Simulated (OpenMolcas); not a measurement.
**AlNH3OF (SMILES [NH2][Al]([OH])[F]), step by step**

Wanted: a single-point energy (HF/ANO-RCC-MB), then a single-point energy (CASSCF(2,2)/ANO-RCC-VDZP), then an energy scan (CASPT2(2,2)/ANO-RCC-VDZP), then an energy scan (SC-NEVPT2(2,2)/ANO-RCC-VDZP), then the energy along one coordinate (MC-PDFT[tPBE](2,2)/ANO-RCC-VDZP) of AlNH3OF. 

The results are computed with OpenMolcas 26.06.

## (1) The molecule

The species is AlNH3OF (7 atoms), meant as a singlet with charge 0. As SMILES, `[NH2][Al]([OH])[F]`. Geometry: relaxed at PBE0-D4/def2-TZVP. This is one conformer, not always the lowest.

Bond lengths: N1–Al2 1.755 Å, Al2–O3 1.685 Å, Al2–F4 1.644 Å, N1–H5 1.006 Å, N1–H6 1.006 Å, O3–H7 0.954 Å. Angles: N1–Al2–O3 124.9°, N1–Al2–F4 118.1°, O3–Al2–F4 117.0°, Al2–N1–H5 123.7°, Al2–N1–H6 125.7°, Al2–O3–H7 124.9°, H5–N1–H6 110.6°.

## (2) The energy at HF/ANO-RCC-MB (DKH2) (run 1)

File coord.xyz:

```xyz
7

N     -0.569800     0.926800    -0.530800
Al    -0.133300    -0.630000     0.151800
O      1.368400    -1.004200     0.819000
F     -1.265600    -1.822100     0.146500
H     -1.473200     1.130200    -0.925100
H      0.029600     1.732300    -0.586700
H      2.105200    -0.401000     0.879500
```

File step1.inp:

```
* AlFH3NO Hartree-Fock

&GATEWAY
  Coord=coord.xyz
  Basis=ANO-RCC-MB
  Group=NoSym

&SEWARD

&SCF
  PrOrbitals=0

&LOCALISATION
  Occupied
  Freeze
  Pipek-Mezey

&LOCALISATION
  FileOrb=$Project.LocOrb
  Virtual
  Pipek-Mezey
```

The run is started by

```bash
export MOLCAS_MEM=1860
pymolcas step1.inp > step1.log
```

Log:

```text
--- Start Module: gateway ---
[...]
--- Stop Module: gateway /rc=_RC_ALL_IS_WELL_ ---
[...]
      Basis functions           27
[...]
       Convergence after  10 Iterations
[...]
::    Total SCF energy                               -472.9831799979
[...]
      Total spin, S                                     0.0000000000
[...]
      Total electronic charge=   40.000000
      Total            charge=   -0.000000
[...]
      Dipole Moment (debye):
      Origin of the operator (angstrom)=   -0.1654   -0.6610    0.1507
                   X=  1.0363E+00               Y=  3.5693E+00               Z= -8.3452E-01           Total=  3.8092E+00
      Quadrupole Moment (debye*angstrom):
[...]
--- Start Module: localisation ---
[...]
--- Stop Module: localisation /rc=_RC_ALL_IS_WELL_ ---
--- Start Module: localisation ---
[...]
--- Stop Module: localisation /rc=_RC_ALL_IS_WELL_ ---
[...]
```

It took 2.9 s on 1 thread of Intel Xeon Platinum 8375C at 2.90GHz (Ice Lake), shared host; peak memory 0.38 GiB.

## (3) The energy at CASSCF(2,2)/ANO-RCC-VDZP (DKH2, RICD fitting) (run 2)

coord.xyz is that of step 2.

File step2.input:

```
&GATEWAY
  Coord = coord.xyz
  Basis = ANO-RCC-MB
  Group = NoSym

&SEWARD

&RASSCF
  FileOrb = $CurrDir/step1.LocOrb
  Alter = 2
  1 12 20
  1 21 25
  Spin = 1
  Nactel = 2 0 0
  Inactive = 19
  Ras2 = 2
  OrbListing = Nothing
>>> COPY $Project.RunFile RUNFIL1
>>> COPY $Project.RasOrb INPORB

&GATEWAY
  Coord = coord.xyz
  Basis = ANO-RCC-VDZP
  Group = NoSym
  RICD

&SEWARD
>>> COPY $Project.RunFile RUNFIL2

&EXPBAS

&RASSCF
  FileOrb = $Project.ExpOrb
  Spin = 1
  Nactel = 2 0 0
  Inactive = 19
  Ras2 = 2
  OrbListing = Nothing
```

The run is started by

```bash
export MOLCAS_MEM=1860
pymolcas step2.input > step2.log
```

Log:

```text
--- Start Module: gateway ---
[...]
--- Stop Module: gateway /rc=_RC_ALL_IS_WELL_ ---
[...]
      Basis functions           27
[...]
      Number of active orbitals                  2
[...]
      Spin quantum number                      0.0
[...]
      Active orbitals                            2
[...]
      Number of CSFs                             3
[...]
      Number of root(s) required                 1
[...]
      Convergence after 10 iterations
[...]
      printout of CI-coefficients larger than  0.05 for root  1
      energy=    -473.001704
      conf/sym  11     Coeff  Weight
             1  20   0.99487 0.98977
             3  02  -0.10113 0.01023
      Natural orbitals and occupation numbers for root  1
      sym 1:   1.979544   0.020456
      ************************************************************************************************************************
      *                                                    Final results                                                     *
[...]
::    RASSCF root number  1 Total energy:   -473.00170390
[...]
      Basis functions           75
[...]
--- Start Module: expbas ---
[...]
--- Stop Module: expbas /rc=_RC_ALL_IS_WELL_ ---
--- Start Module: rasscf ---
[...]
      Convergence after 17 iterations
[...]
      Natural orbitals and occupation numbers for root  1
      sym 1:   1.982274   0.017726
      ************************************************************************************************************************
      *                                                    Final results                                                     *
[...]
::    RASSCF root number  1 Total energy:   -473.29928137
[...]
      Total electronic charge=   40.000000
      Total            charge=   -0.000000
[...]
      Dipole Moment (debye):
      Origin of the operator (angstrom)=   -0.1654   -0.6610    0.1507
                   X=  1.1587E+00               Y=  3.5419E+00               Z= -7.8092E-01           Total=  3.8075E+00
      Quadrupole Moment (debye*angstrom):
[...]
--- Stop Module: rasscf /rc=_RC_ALL_IS_WELL_ ---
[...]
```

Run time: 8.4 s. Hardware: 1 thread of Intel Xeon Platinum 8375C at 2.90GHz (Ice Lake), shared host; peak memory 0.38 GiB.

## (4) An energy scan at CASPT2(2,2)/ANO-RCC-VDZP (DKH2, RICD fitting, ipea shift 0.25 Eh, pt2 variant SS) (run 3)

File step3.inp:

```
>>> COPY $CurrDir/step2.RasOrb $Project.RasOrb
>>> ForEach K in (1, 2, 3, 4, 5, 6, 7, 8, 9)
&GATEWAY
Coord
$CurrDir/point$K.xyz
Basis
ANO-RCC-VDZP
Group
NoSym
RICD
&SEWARD
&RASSCF
FileOrb
$Project.RasOrb
Spin
1
Nactel
2 0 0
Inactive
19
Ras2
2
OrbListing
Nothing
&CASPT2
Imaginary
0.2
Frozen
8
>>> EndDo
```

The run is started by

```bash
export MOLCAS_MEM=1860
pymolcas step3.inp > step3.log
```

Log:

```text
[...]
      Basis functions           75
[...]
      Number of active orbitals                  2
[...]
      Spin quantum number                      0.0
[...]
      Active orbitals                            2
[...]
      Number of CSFs                             3
[...]
      Number of root(s) required                 1
[...]
      Convergence after 16 iterations
[...]
      printout of CI-coefficients larger than  0.05 for root  1
      energy=    -473.286689
      conf/sym  11     Coeff  Weight
             1  20   0.99700 0.99401
             3  02  -0.07739 0.00599
      Natural orbitals and occupation numbers for root  1
      sym 1:   1.988022   0.011978
      ************************************************************************************************************************
      *                                                    Final results                                                     *
[...]
::    RASSCF root number  1 Total energy:   -473.28668898
[...]
      E2 (Variational):          -0.6122175707
[...]
::    CASPT2 Root  1     Total energy:   -473.89890655
[...]
      Convergence after 14 iterations
[...]
      Natural orbitals and occupation numbers for root  1
      sym 1:   1.982285   0.017715
      ************************************************************************************************************************
      *                                                    Final results                                                     *
[...]
      Convergence after 14 iterations
[...]
      Natural orbitals and occupation numbers for root  1
      sym 1:   1.815994   0.184006
      ************************************************************************************************************************
      *                                                    Final results                                                     *
[...]
      Convergence after 14 iterations
[...]
      Natural orbitals and occupation numbers for root  1
      sym 1:   1.629816   0.370184
      ************************************************************************************************************************
      *                                                    Final results                                                     *
[...]
      Convergence after 12 iterations
[...]
      Natural orbitals and occupation numbers for root  1
      sym 1:   1.362771   0.637229
      ************************************************************************************************************************
      *                                                    Final results                                                     *
[...]
::    RASSCF root number  1 Total energy:   -473.13236797
[...]
::    CASPT2 Root  1     Total energy:   -473.72097773
[...]
      Convergence after 10 iterations
[...]
      Natural orbitals and occupation numbers for root  1
      sym 1:   1.140818   0.859182
      ************************************************************************************************************************
      *                                                    Final results                                                     *
[...]
::    RASSCF root number  1 Total energy:   -473.12739580
[...]
      Dipole Moment (debye):
      Origin of the operator (angstrom)=   -1.6199   -1.8517    0.0313
                   X= -3.0705E-01               Y=  2.7372E+00               Z= -1.0353E+00           Total=  2.9425E+00
      Quadrupole Moment (debye*angstrom):
[...]
      E2 (Variational):          -0.5851485075
      Total energy:            -473.7125443130
[...]
      Reference weight:           0.85534
[...]
::    CASPT2 Root  1     Total energy:   -473.71254431
[...]
```

Run time: 53 s. Hardware: 1 thread of Intel Xeon Platinum 8375C at 2.90GHz (Ice Lake), shared host; peak memory 0.086 GiB.

The scan, from its lowest point:

```csv
H7–O3 (Å),energy (kJ/mol)
0.859,36.3
0.954,0.0
1.050,16.1
1.193,84.9
1.384,200.8
1.622,331.5
1.908,439.2
2.290,503.4
2.862,525.6
```

## (5) The energy along one coordinate at SC-NEVPT2(2,2)/ANO-RCC-VDZP (DKH2, RICD fitting, pt2 variant SC-NEVPT2) (run 4)

File step4.input:

```
>>> COPY $CurrDir/step2.RasOrb $Project.RasOrb
>>> ForEach K in (1, 2, 3, 4, 5, 6, 7, 8, 9)
&GATEWAY
Coord
$CurrDir/point$K.xyz
Basis
ANO-RCC-VDZP
Group
NoSym
RICD
&SEWARD
&RASSCF
FileOrb
$Project.RasOrb
Spin
1
Nactel
2 0 0
Inactive
19
Ras2
2
OrbListing
Nothing
&CASPT2
SC-NEVPT2
Frozen
8
>>> EndDo
```

The run is started by

```bash
export MOLCAS_MEM=1860
pymolcas step4.input > step4.log
```

Log:

```text
--- Start Module: gateway ---
[...]
--- Stop Module: gateway /rc=_RC_ALL_IS_WELL_ ---
[...]
      Basis functions           75
[...]
      Number of active orbitals                  2
[...]
      Spin quantum number                      0.0
[...]
      Active orbitals                            2
[...]
      Number of CSFs                             3
[...]
      Number of root(s) required                 1
[...]
      Convergence after 16 iterations
[...]
      printout of CI-coefficients larger than  0.05 for root  1
      energy=    -473.286689
      conf/sym  11     Coeff  Weight
             1  20   0.99700 0.99401
             3  02  -0.07739 0.00599
      Natural orbitals and occupation numbers for root  1
      sym 1:   1.988022   0.011978
      ************************************************************************************************************************
      *                                                    Final results                                                     *
[...]
::    RASSCF root number  1 Total energy:   -473.28668898
[...]
      E2 (Variational):          -0.6117811030
[...]
::    SC-NEVPT2 Root  1     Total energy:   -473.89839208
[...]
      Convergence after 14 iterations
[...]
      Natural orbitals and occupation numbers for root  1
      sym 1:   1.982285   0.017715
      ************************************************************************************************************************
      *                                                    Final results                                                     *
[...]
      Convergence after 14 iterations
[...]
      Natural orbitals and occupation numbers for root  1
      sym 1:   1.815994   0.184006
      ************************************************************************************************************************
      *                                                    Final results                                                     *
[...]
      Convergence after 14 iterations
[...]
      Natural orbitals and occupation numbers for root  1
      sym 1:   1.629816   0.370184
      ************************************************************************************************************************
      *                                                    Final results                                                     *
[...]
      Convergence after 12 iterations
[...]
      Natural orbitals and occupation numbers for root  1
      sym 1:   1.362771   0.637229
      ************************************************************************************************************************
      *                                                    Final results                                                     *
[...]
::    RASSCF root number  1 Total energy:   -473.13236797
[...]
::    SC-NEVPT2 Root  1     Total energy:   -473.71706860
[...]
--- Start Module: rasscf ---
[...]
      Convergence after 10 iterations
[...]
      Natural orbitals and occupation numbers for root  1
      sym 1:   1.140818   0.859182
      ************************************************************************************************************************
      *                                                    Final results                                                     *
[...]
::    RASSCF root number  1 Total energy:   -473.12739580
[...]
      Total electronic charge=   40.000000
      Total            charge=   -0.000000
[...]
--- Stop Module: rasscf /rc=_RC_ALL_IS_WELL_ ---
[...]
      E2 (Variational):          -0.5814416452
      Total energy:            -473.7088374508
[...]
      Reference weight:           0.85605
[...]
::    SC-NEVPT2 Root  1     Total energy:   -473.70883745
[...]
```

Wall time 51 s (1 thread of Intel Xeon Platinum 8375C at 2.90GHz (Ice Lake), shared host); peak memory 0.086 GiB.

The scan, from its lowest point:

```csv
H7–O3 (Å),energy (kJ/mol)
0.859,39.2
0.954,0.0
1.050,13.4
1.193,79.9
1.384,196.9
1.622,334.2
1.908,448.9
2.290,515.3
2.862,536.9
```

## (6) An energy scan at MC-PDFT[tPBE](2,2)/ANO-RCC-VDZP (DKH2, RICD fitting) (run 5)

File step5.input:

```
>>> COPY $CurrDir/step2.RasOrb $Project.RasOrb
>>> ForEach K in (1, 2, 3, 4, 5, 6, 7, 8, 9)
&gateway
coord=$CurrDir/point$K.xyz
basis=ANO-RCC-VDZP
group=NoSym
ricd
&seward
&rasscf
fileorb=$Project.RasOrb
spin=1
nactel=2 0 0
inactive=19
ras2=2
orblisting=Nothing
&mcpdft
ksdft=T:PBE
>>> EndDo
```

The run is started by

```bash
export MOLCAS_MEM=1860
pymolcas step5.input > step5.log
```

Log:

```text
--- Start Module: gateway ---
[...]
--- Stop Module: gateway /rc=_RC_ALL_IS_WELL_ ---
[...]
      Basis functions           75
[...]
      Number of active orbitals                  2
[...]
      Spin quantum number                      0.0
[...]
      Active orbitals                            2
[...]
      Number of CSFs                             3
[...]
      Number of root(s) required                 1
[...]
      Convergence after 16 iterations
[...]
      printout of CI-coefficients larger than  0.05 for root  1
      energy=    -473.286689
      conf/sym  11     Coeff  Weight
             1  20   0.99700 0.99401
             3  02  -0.07739 0.00599
      Natural orbitals and occupation numbers for root  1
      sym 1:   1.988022   0.011978
      ************************************************************************************************************************
      *                                                    Final results                                                     *
[...]
::    RASSCF root number  1 Total energy:   -473.28668898
[...]
::    MCPDFT root number  1 Total energy:   -474.51212343
[...]
      Convergence after 14 iterations
[...]
      Natural orbitals and occupation numbers for root  1
      sym 1:   1.982285   0.017715
      ************************************************************************************************************************
      *                                                    Final results                                                     *
[...]
      Convergence after 14 iterations
[...]
      Natural orbitals and occupation numbers for root  1
      sym 1:   1.815994   0.184006
      ************************************************************************************************************************
      *                                                    Final results                                                     *
[...]
      Convergence after 14 iterations
[...]
      Natural orbitals and occupation numbers for root  1
      sym 1:   1.629816   0.370184
      ************************************************************************************************************************
      *                                                    Final results                                                     *
[...]
      Convergence after 12 iterations
[...]
      Natural orbitals and occupation numbers for root  1
      sym 1:   1.362771   0.637229
      ************************************************************************************************************************
      *                                                    Final results                                                     *
[...]
::    RASSCF root number  1 Total energy:   -473.13236797
[...]
::    MCPDFT root number  1 Total energy:   -474.32463704
[...]
      Convergence after 10 iterations
[...]
      Natural orbitals and occupation numbers for root  1
      sym 1:   1.140818   0.859182
      ************************************************************************************************************************
      *                                                    Final results                                                     *
[...]
::    RASSCF root number  1 Total energy:   -473.12739580
[...]
      Total electronic charge=   40.000000
      Total            charge=   -0.000000
[...]
      Dipole Moment (debye):
      Origin of the operator (angstrom)=   -1.6199   -1.8517    0.0313
                   X= -3.0705E-01               Y=  2.7372E+00               Z= -1.0353E+00           Total=  2.9425E+00
      Quadrupole Moment (debye*angstrom):
[...]
::    MCPDFT root number  1 Total energy:   -474.31541582
[...]
```

Wall time 55 s (1 thread of Intel Xeon Platinum 8375C at 2.90GHz (Ice Lake), shared host); peak memory 0.086 GiB.

The scan, from its lowest point:

```csv
H7–O3 (Å),energy (kJ/mol)
0.859,36.2
0.954,0.0
1.050,15.8
1.193,84.1
1.384,200.3
1.622,335.7
1.908,454.1
2.290,528.5
2.862,552.7
```

## (7) Results

| quantity | value |
| --- | --- |
| run 1, HF/ANO-RCC-MB: total energy | -472.98318 Eh |
| run 1, HF/ANO-RCC-MB: dipole moment | 3.81 D |
| run 1, HF/ANO-RCC-MB: HOMO energy | -11.64 eV |
| run 1, HF/ANO-RCC-MB: LUMO energy | 4.07 eV |
| run 1, HF/ANO-RCC-MB: HOMO–LUMO gap | 15.70 eV |
| run 2, CASSCF(2,2)/ANO-RCC-VDZP: total energy | -473.29928 Eh |
| run 2, CASSCF(2,2)/ANO-RCC-VDZP: dipole moment (CASSCF density) | 3.81 D |
| run 3, CASPT2(2,2)/ANO-RCC-VDZP: lowest energy of the scan | -473.91273 Eh |
| run 4, SC-NEVPT2(2,2)/ANO-RCC-VDZP: lowest energy of the scan | -473.91334 Eh |
| run 5, MC-PDFT[tPBE](2,2)/ANO-RCC-VDZP: lowest energy of the scan | -474.52592 Eh |

What this shows: Mulliken charges (run 1, HF/ANO-RCC-MB) run from -0.92 on O3 to +1.74 on Al2; they depend strongly on the basis.
